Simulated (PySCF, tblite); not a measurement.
# C₄H₁₀GeSSi: geometry, infrared bands and NMR shifts

Aim: predict the infrared bands and NMR shifts of C₄H₁₀GeSSi (`CS/C=[C]1\[SiH2][CH2][GeH2]1`).

Computed with tblite 0.8.0 and PySCF 2.14.0, with density-fitted response routines of our own, on a single molecule in the gas phase. Atoms count from 0, in the outputs and in this text.

**1. The starting structure**

17 atoms, charge 0, multiplicity 1; geometry from: force field or distance geometry start.

Bonds of the start (Å): C0–S1 1.81, S1–C2 1.78, C2–C3 1.34, C3–Si4 1.87, Si4–C5 1.89, C5–Ge6 1.97, Ge6–C3 1.93, C0–H7 1.11, C0–H8 1.11, C0–H9 1.10, C2–H10 1.08, Si4–H11 1.49, Si4–H12 1.46, C5–H13 1.08, C5–H14 1.11, Ge6–H15 1.53, Ge6–H16 1.54.

**2. Relaxing the molecule with GFN2-xTB**

What the job is given:

```
{"job": {"kind": "relax", "xc": "GFN2-xTB", "basis": "xTB"}, "charge": 0, "multiplicity": 1}
C      3.717400     0.281300    -0.254300
S      2.034900     0.779800     0.205200
C      0.851900    -0.294600    -0.583300
C     -0.442800    -0.093000    -0.306700
Si    -1.414300     1.057400     0.801400
C     -2.517800    -0.446500     1.096400
Ge    -2.145200    -0.856800    -0.790200
H      4.178300    -0.373100     0.517600
H      3.734500    -0.285700    -1.205100
H      4.281000     1.219400    -0.403400
H      1.130200    -1.068400    -1.284000
H     -2.083900     2.111700    -0.006600
H     -0.709900     1.549000     1.978500
H     -3.561900    -0.238700     1.268000
H     -1.988700    -1.105900     1.811500
H     -2.157700    -2.340300    -1.146000
H     -2.913000     0.116400    -1.708800
```

On the command line:

```
OMP_NUM_THREADS=1 python probes_run.py task.json out
```

The driver reads the jobs from task.json and runs them one after another.

**Question.** This job is followed by: GFN2-xTB harmonic vibrations, gas phase; GIAO PBE0/pcSseg-1 NMR shielding, non-relativistic, gas phase. What will the session give for the following? strongest single infrared mode (GFN2-xTB); zero-point energy (GFN2-xTB); 13C shifts against TMS (PBE0/pcSseg-1); 1H shifts against TMS (PBE0/pcSseg-1, means over atoms taken as alike); 33S shifts against CS2 (PBE0/pcSseg-1); 29Si shifts against TMS (PBE0/pcSseg-1); 73Ge shifts against GeMe4 (PBE0/pcSseg-1).

The runs gave:

```
                                                              quantity                             value
                             strongest single infrared mode (GFN2-xTB)             1917 cm⁻¹, 568 km/mol
                                          zero-point energy (GFN2-xTB)                     72.2 kcal/mol
                                13C shifts against TMS (PBE0/pcSseg-1)      164.3, 139.2, 21.5, -7.1 ppm
1H shifts against TMS (PBE0/pcSseg-1, means over atoms taken as alike)  6.79, 5.16, 5.14, 2.34, 0.73 ppm
                                33S shifts against CS2 (PBE0/pcSseg-1)                            69 ppm
                               29Si shifts against TMS (PBE0/pcSseg-1)                         -39.2 ppm
                             73Ge shifts against GeMe4 (PBE0/pcSseg-1)                          -123 ppm
```

Relaxing lowered the energy by 0.785 eV in 142 steps; the close pair that moved most is Si4–Ge6, from 2.595 to 2.837 Å. No mode is imaginary among the 45: a minimum at this level. The strongest single mode, at 1917 cm⁻¹, moves mainly H16 and H15. GFN2-xTB is a fitted tight-binding method: band positions and strengths are rough. Its intensities can rank the bands wrongly. The most deshielded hydrogen is H10 (hydrogen on an alkene CH), at 6.79 ppm: olefinic region. At PBE0/pcSseg-1: The widest tensor belongs to S1: span 462 ppm, with a paramagnetic part of -623 ppm. Spin-orbit coupling is left out, which matters for shieldings and couplings at and beside the heavy atoms.

Wall-clock times with 17 atoms in the input: PBE0/pcSseg-1 NMR shielding in PySCF, 71 s, on one thread of Arm Neoverse N1. The hosts were shared with other jobs, which can slow a run.
